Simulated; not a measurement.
**CH8GeOSi: atomisation energy in Python**

How much energy holds CH8GeOSi together? A script is to give an atomisation energy; the system is CH8GeOSi. SMILES: O[CH2][GeH2][SiH3].

Computed with an electronic-structure code, driven from Python. Level of theory: PBE+D3(BJ)/6-31G*.

## Step 1: The structure

Bond lengths: O1–C2 1.357 Å, C2–Ge3 1.927 Å, Ge3–Si4 2.419 Å, O1–H5 1.043 Å, C2–H6 1.118 Å, C2–H7 1.120 Å, Ge3–H8 1.528 Å, Ge3–H9 1.568 Å, Si4–H10 1.434 Å, Si4–H11 1.479 Å, Si4–H12 1.443 Å. Angles (14 of 19 angles, heavy atoms first): O1–C2–Ge3 106.4°, C2–Ge3–Si4 108.8°, O1–C2–H6 110.8°, O1–C2–H7 113.5°, Ge3–C2–H6 110.1°, Ge3–C2–H7 108.1°, C2–O1–H5 105.3°, C2–Ge3–H8 111.5°, C2–Ge3–H9 109.2°, Si4–Ge3–H8 106.8°, Si4–Ge3–H9 107.3°, Ge3–Si4–H10 107.4°, Ge3–Si4–H11 105.8°, Ge3–Si4–H12 107.3°.

No structure file is read: the coordinates are typed or built in the script.

## Step 2: Script

Contents of ch8geosi.py:

```python
"""Energy to split CH8GeOSi into its atoms."""

from collections import Counter
from dataclasses import dataclass

import dft as az
from ase import Atoms


@dataclass
class RunConfig:
    basis_set: str = "6-31G*"
    functional: str = "pbe"
    dispersion: str = "d3bj"


settings = RunConfig()


def energy_of(molecule, charge=0, unpaired=0):
    calc = (
        molecule.calculation()
        .basis(gaussian=settings.basis_set)
        .functional(settings.functional, dispersion=settings.dispersion)
    )
    if charge:
        calc = calc.charge(charge)
    if unpaired:
        calc = calc.spin("collinear", total=unpaired)
    return calc.run(threads=1).report["free_energy_ev"]

atoms = Atoms(["O", "C", "Ge", "Si", "H", "H", "H", "H", "H", "H", "H", "H"], positions=[
    (-2.5241, 0.3576, 0.0025),
    (-1.2239, 0.725, 0.1328),
    (-0.1741, -0.8468, -0.241),
    (2.1687, -0.2971, 0.0064),
    (-3.0739, 1.2284, 0.1666),
    (-1.0166, 1.0875, 1.1696),
    (-0.9131, 1.5287, -0.583),
    (-0.367, -1.3181, -1.6813),
    (-0.5082, -1.9524, 0.8189),
    (2.9194, -1.4946, -0.238),
    (2.3296, 0.1591, 1.4038),
    (2.4601, 0.7676, -0.9233),
])
molecule = az.Crystal.molecule_from_ase(atoms)

# unpaired electrons of the ground-state atoms
unpaired = {"O": 2, "C": 2, "Ge": 2, "Si": 2, "H": 1}
counts = Counter(site.symbol for site in molecule.cartesian_sites)
atom_energy = {s: energy_of(az.Crystal.molecule().atom(s, (0, 0, 0)), 0, unpaired[s]) for s in counts}
whole = energy_of(molecule, 0, 0)
for s, e in atom_energy.items():
    print(f"{s:2s} x{counts[s]}  {e:14.5f} eV")
print(f"CH8GeOSi: {whole:.5f} eV")
split = sum(counts[s] * e for s, e in atom_energy.items()) - whole
print(f"atomisation energy (no zero-point term): {split:.3f} eV, {split / sum(counts.values()):.3f} eV an atom")
```

## Step 3: What the engine is handed

The package turns the script's settings into the engine's input (first run):

```yaml
crystal:
  periodic: [false, false, false]
  atoms:
    - { symbol: O, position_ang: [0.0, 0.0, 0.0] }
basis:
  gaussian:
    orbitals: "6-31G*"
hamiltonian:
  xc: pbe
  dispersion: d3bj
magnetization:
  spin_polarized: true
  initial_magnetization: 2.0
```

## Step 4: The run

Launch:

```
$ python ch8geosi.py
```

The log of the run:

```text
O  x1     -2040.14094 eV
C  x1     -1028.12444 eV
Ge x1    -56499.84710 eV
Si x1     -7869.58850 eV
H  x8       -13.53580 eV
CH8GeOSi: -67584.52743 eV
atomisation energy (no zero-point term): 38.540 eV, 3.212 eV an atom
```

It took 5.5 s on 1 thread of Arm Neoverse V1, shared host; peak memory 0.22 GiB.

## Step 5: What changed from run to run

The engine's inputs for some of the other runs:

Run 2, against run 1:

```diff
@@ -4 +4 @@
-    - { symbol: O, position_ang: [0.0, 0.0, 0.0] }
+    - { symbol: C, position_ang: [0.0, 0.0, 0.0] }
```

Run 3, against run 1:

```diff
@@ -4 +4 @@
-    - { symbol: O, position_ang: [0.0, 0.0, 0.0] }
+    - { symbol: Ge, position_ang: [0.0, 0.0, 0.0] }
```

Run 4, against run 1:

```diff
@@ -4 +4 @@
-    - { symbol: O, position_ang: [0.0, 0.0, 0.0] }
+    - { symbol: Si, position_ang: [0.0, 0.0, 0.0] }
```

## Step 6: The engine's runs

One row for each of the 6 runs:

```
run    system  unpaired or total moment  energy (eV)  <S²>  SCF cycles  CPU time (s)
  1         O                         2   -2040.1409  2.00          26          0.25
  2         C                         2   -1028.1244  2.00          30          0.21
  3        Ge                         2  -56499.8471  2.00          21          0.66
  4        Si                         2   -7869.5885  2.00          32          0.45
  5         H                         1     -13.5358  0.75           8          0.04
  6  CH8GeOSi                   not set  -67584.5274  0.00          16           3.3
```

Totals carry meaning only in balanced differences at one level of theory.

## Step 7: Outcome

```
                         quantity      value
atomisation energy, no zero point  38.540 eV
                    runs compared          6
```

**Reading.** Zero-point motion and spin-orbit terms of the atoms are left out, and both would lower it. 38.540 eV from the electronic energies, without the zero-point term. The geometry is a force-field or estimated start, not a minimum of this method, and the basis set is short of its limit. All parts are taken at fixed geometry, without zero-point energy.
